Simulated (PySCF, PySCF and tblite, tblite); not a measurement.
# 3‐(trifluoromethyl)phenol (C7H5F3O): conformers and averaged spectra, part 2 of 2

PySCF and tblite. Atoms count from 0. The steps go on from the part before.

### 10 Couplings, conformer 2: B3LYP/pcJ-1+pcSseg-1

The job: settings as JSON, then the geometry in Å.

```
{"job": {"xc": "B3LYP", "basis": {"default": "pcSseg-1", "H": "pcJ-1", "F": "pcJ-1"}, "nuclei": ["H", "F", "P", "Si", "B"], "kind": "j"}, "charge": 0, "multiplicity": 1}
O      2.606629    -1.289836     0.101407
C      1.547750    -0.459508     0.051396
C      1.588673     0.782632    -0.590004
C      0.460011     1.598614    -0.604169
C     -0.717767     1.192303     0.015477
C     -0.751170    -0.050156     0.653020
C     -2.030390    -0.529133     1.285155
F     -2.796849    -1.182697     0.403172
F     -1.801094    -1.367274     2.300237
F     -2.758109     0.487892     1.757258
C      0.368729    -0.874844     0.677749
H      3.355538    -0.884078    -0.348392
H      2.511517     1.111598    -1.077755
H      0.505945     2.568295    -1.104863
H     -1.600700     1.832467     0.013470
H      0.349460    -1.840227     1.184661
```

The program printed:

```text
coarse grid: 15048 points
cycle   1  E = -644.1852413487  dE =  2.032e+00  |g| = 1.099e+00  |ddm| = 4.018e+00
cycle   2  E = -643.9413853753  dE =  2.439e-01  |g| = 1.691e+00  |ddm| = 1.897e+00
cycle   3  E = -644.3869593647  dE = -4.456e-01  |g| = 1.288e-01  |ddm| = 1.213e+00
cycle   4  E = -644.3896665486  dE = -2.707e-03  |g| = 7.613e-02  |ddm| = 1.883e-01
cycle   5  E = -644.3910197115  dE = -1.353e-03  |g| = 2.095e-02  |ddm| = 7.994e-02
cycle   6  E = -644.3911229220  dE = -1.032e-04  |g| = 6.043e-03  |ddm| = 2.279e-02
cycle   7  E = -644.3911321200  dE = -9.198e-06  |g| = 1.849e-03  |ddm| = 7.457e-03
final grid: 151336 points
cycle   8  E = -644.4933547179  dE = -1.443e-04  |g| = 6.975e-03  |ddm| = 3.756e-02
cycle   9  E = -644.4933434379  dE =  1.128e-05  |g| = 1.029e-02  |ddm| = 1.353e-02
cycle  10  E = -644.4933640717  dE = -2.063e-05  |g| = 1.049e-03  |ddm| = 8.621e-03
cycle  11  E = -644.4933642569  dE = -1.852e-07  |g| = 4.361e-04  |ddm| = 1.162e-03
cycle  12  E = -644.4933642918  dE = -3.495e-08  |g| = 1.391e-04  |ddm| = 4.253e-04
cycle  13  E = -644.4933642959  dE = -4.109e-09  |g| = 3.881e-05  |ddm| = 1.530e-04
cycle  14  E = -644.4933642963  dE = -3.517e-10  |g| = 1.130e-05  |ddm| = 4.547e-05
converged SCF energy = -644.4933642963

Indirect spin-spin couplings (Hz)
  i      j    bonds     total        FC       PSO       DSO        SD
  7 F    8 F    2     70.960    53.444   -32.251    -0.266    50.033
  7 F    9 F    2     72.473    54.240   -31.886    -0.271    50.390
  7 F   12 H    6     -1.341    -1.646     0.835    -0.850     0.320
  7 F   13 H    5      1.035     0.997     0.765    -0.768     0.041
  7 F   14 H    4     -1.223    -1.578     0.597     0.022    -0.265
  7 F   15 H    4     -1.146    -1.470     0.653    -0.010    -0.318
  8 F    9 F    2     62.436    35.015   -20.500    -0.275    48.196
  8 F   11 H    6     -0.252    -0.054     0.768    -0.955    -0.010
  8 F   12 H    6     -0.204    -0.069     0.795    -0.923    -0.007
  8 F   13 H    5      1.398     1.472     0.997    -1.069    -0.001
  8 F   14 H    4     -1.200    -0.892     1.121    -1.273    -0.157
  8 F   15 H    4      2.072     2.162    -1.777     1.777    -0.091
  9 F   11 H    6      0.245     0.348     0.855    -0.990     0.031
  9 F   12 H    6     -0.290    -0.171     0.753    -0.895     0.024
  9 F   14 H    4      1.916     2.000    -1.642     1.659    -0.100
  9 F   15 H    4     -1.078    -0.800     1.129    -1.213    -0.193
 11 H   12 H    4      0.246    -0.101    -2.083     2.430         -
 11 H   15 H    4     -0.371     0.036     2.192    -2.599         -
 12 H   13 H    3      8.934     9.142     0.032    -0.239         -
 12 H   14 H    4      0.408     0.696     1.349    -1.637         -
 12 H   15 H    4      2.398     2.704     1.494    -1.801         -
 13 H   14 H    3      8.808     8.990    -0.021    -0.160         -
 13 H   15 H    5      0.212     0.517     1.424    -1.729         -
 14 H   15 H    4      1.345     1.664     1.463    -1.783         -
```

Run time: 69 s. Hardware: 1 thread of Arm Neoverse V2, shared host; peak memory 1.2 GiB.

Key values: HOMO -6.79 eV, LUMO -1.14 eV; dipole 4.07 D.

### 11 The ensemble: properties at wB97X-D/pcSseg-1 in chloroform

The job: settings as JSON, then the geometry in Å.

```
{"job": {"study": "conf", "smiles": "Oc1cccc(C(F)(F)F)c1", "search": {"seed": 6461, "n_embed": 90, "ff_keep": 14, "window": 3.0, "nmax": 7, "temps": [180, 230, 298.15, 330, 400], "t_ref": 298.15, "order": 0.001, "geom": true}, "level": {"nmr": {"xc": "wB97X-D", "basis": "pcSseg-1", "solvent": "chloroform"}, "sp": {"xc": "CAM-B3LYP", "basis": "def2-SVPD", "solvent": "chloroform"}, "j": {"xc": "B3LYP", "basis": {"default": "pcSseg-1", "H": "pcJ-1", "F": "pcJ-1"}, "nuclei": ["H", "F", "P", "Si", "B"], "top": 4}}, "kind": "conf"}, "charge": 0, "multiplicity": 1}
O      2.606629    -1.289836     0.101407
C      1.547750    -0.459508     0.051396
C      1.588673     0.782632    -0.590004
C      0.460011     1.598614    -0.604169
C     -0.717767     1.192303     0.015477
C     -0.751170    -0.050156     0.653020
C     -2.030390    -0.529133     1.285155
F     -2.796849    -1.182697     0.403172
F     -1.801094    -1.367274     2.300237
F     -2.758109     0.487892     1.757258
C      0.368729    -0.874844     0.677749
H      3.355538    -0.884078    -0.348392
H      2.511517     1.111598    -1.077755
H      0.505945     2.568295    -1.104863
H     -1.600700     1.832467     0.013470
H      0.349460    -1.840227     1.184661
```

The program printed:

```text
conformer  sym    E(xTB)   E(DFT)   G(298.15 K)  weight  dipole/D
    1     C1      0.000    0.008    0.061   0.4743    2.145
    2     C1      0.430    0.000    0.000   0.5257    4.948

mean shielding (ppm) by class
class atoms           180 K      230 K   298.15 K      330 K      400 K
  0 O  0            217.442    217.444    217.444    217.445    217.445
  1 C  1             20.494     20.495     20.496     20.496     20.496
  2 C  2             60.816     60.808     60.803     60.801     60.798
  3 C  3             46.503     46.501       46.5     46.499     46.499
  4 C  4             61.261     61.261      61.26      61.26      61.26
  5 C  5             44.632     44.635     44.637     44.638     44.639
  6 C  6             55.286     55.286     55.287     55.287     55.287
  7 F  7,8,9        258.749     258.75     258.75    258.751    258.751
  8 C  10            67.427     67.436     67.442     67.444     67.448
  9 H  11            26.444     26.444     26.444     26.444     26.444
 10 H  12            24.134     24.133     24.132     24.132     24.131
 11 H  13            23.651     23.651     23.651     23.651     23.651
 12 H  14            23.915     23.915     23.915     23.915     23.915
 13 H  15            24.041     24.042     24.043     24.043     24.044
```

The search (ETKDG and KDG, MMFF94s, GFN2-xTB) embedded 90 structures, kept 3 distinct ones after the force field and 2 after xTB; 2 were carried on (window 3.0 kcal/mol at the search's own energies). Energies: CAM-B3LYP/def2-SVPD in chloroform with D3(BJ).

Conformer by conformer (298 K):

| no. | group | mirror pair | ΔE xTB | ΔE DFT | ΔG | weight (%) | μ (D) | H11–O0–C1–C2 (°) | A, B, C (GHz) |
| --- | --- | --- | --- | --- | --- | --- | --- | --- | --- |
| 1 | C1 | no | 0.00 | 0.01 | 0.06 | 47.4 | 2.15 | 180 | 2.14, 0.74, 0.61 |
| 2 | C1 | no | 0.43 | 0.00 | 0.00 | 52.6 | 4.95 | 1 | 2.13, 0.74, 0.61 |

Energies in kcal/mol. ΔG holds xTB vibrations and rotation, symmetry numbers and mirror pairs.

Weights (%) by temperature:

| no. | 180 K | 230 K | 298 K | 330 K | 400 K |
| --- | --- | --- | --- | --- | --- |
| 2 | 53.2 | 52.9 | 52.6 | 52.5 | 52.3 |
| 1 | 46.8 | 47.1 | 47.4 | 47.5 | 47.7 |

How the weights hang on the way they are made:

| scheme | 2 | 1 | mean μ (D) |
| --- | --- | --- | --- |
| DFT free energy | 53 | 47 | 3.62 |
| DFT energy, symmetry counted | 50 | 50 | 3.56 |
| DFT energy alone | 50 | 50 | 3.56 |
| xTB energy, symmetry counted | 33 | 67 | 3.06 |
| xTB free energy | 35 | 65 | 3.12 |
| lowest conformer only | 100 | 0 | 4.95 |
| equal weights | 50 | 50 | 3.55 |
| conformers found from three starts alone | 0 | 100 | 2.15 |

Shifts against references run at the same level (¹³C TMS 185.3, ¹⁷O H2O 339.6, ¹H TMS 31.36, ¹⁹F CFCl3 189.5 ppm of shielding), by class of atoms, at 298 K:

| atoms | environment | no. 2 | no. 1 | average |
| --- | --- | --- | --- | --- |
| C1 | aromatic carbon bearing oxygen | 164.9 | 164.7 | 164.8 |
| C5 | substituted aromatic carbon | 141.0 | 140.3 | 140.6 |
| C3 | aromatic CH | 138.6 | 139.0 | 138.8 |
| C6 | CF3 carbon | 130.0 | 129.9 | 130.0 |
| C2 | aromatic CH | 123.5 | 125.5 | 124.5 |
| C4 | aromatic CH | 123.9 | 124.1 | 124.0 |
| C10 | aromatic CH | 118.9 | 116.6 | 117.8 |
| H13 | hydrogen on an aromatic CH | 7.68 | 7.75 | 7.71 |
| H14 | hydrogen on an aromatic CH | 7.44 | 7.45 | 7.45 |
| H15 | hydrogen on an aromatic CH | 7.44 | 7.18 | 7.32 |
| H12 | hydrogen on an aromatic CH | 7.11 | 7.37 | 7.23 |
| H11 | hydrogen on a phenol-type oxygen | 4.92 | 4.91 | 4.92 |
| O0 | phenol-type oxygen | 122.3 | 122.0 | 122.2 |
| F7, F8, F9 | fluorine of a CF3 group | -69.2 | -69.4 | -69.3 |

Couplings (Hz, B3LYP/pcJ-1+pcSseg-1; one pair named for each class, the eight largest averages at most for each number of bonds), from conformers that hold 100 % of the weight:

| pair | bonds | no. 2 | no. 1 | average |
| --- | --- | --- | --- | --- |
| F7–F8 | 2 | 68.6 | 69.2 | 68.9 |
| H12–H13 | 3 | 8.9 | 9.3 | 9.1 |
| H13–H14 | 3 | 8.8 | 8.6 | 8.7 |
| H12–H15 | 4 | 2.4 | 2.4 | 2.4 |
| H14–H15 | 4 | 1.3 | 1.1 | 1.2 |

Effective distances for nuclear Overhauser effects, ⟨r⁻⁶⟩^(−1/6) as a mean over all pairs of two classes, so longer than the nearest pair where a class holds remote atoms (Å): H12···H13 2.49; H13···H14 2.50; H11···H12 2.52; H11···H15 2.56.

### 12 Outcome

This closing draws on all 2 parts.

| quantity | value |
| --- | --- |
| conformers | 2; the first in weight is no. 2 (C1), 53 % at 298 K |
| root-mean-square dipole | 3.88 D |
| averaged ¹³C shifts (wB97X-D/pcSseg-1 in chloroform) | 164.8, 140.6, 138.8, 130.0, 124.5, 124.0, 117.8 ppm |
| averaged ¹H shifts (wB97X-D/pcSseg-1 in chloroform) | 7.71, 7.45, 7.32, 7.23, 4.92 ppm |
| averaged ¹⁹F shifts (wB97X-D/pcSseg-1 in chloroform) | -69.3 ppm |

Conformer 2 leads with 53 % at 298 K, and its share goes from 53 % at 180 K to 52 % at 400 K. Among conformers over 5 %, H15 differs by 0.27 ppm, while the average moves by 0.00 ppm from 180 to 400 K. Protons on O, N, S or Se exchange and bind to solvent, so their values hold for the lone molecule only.
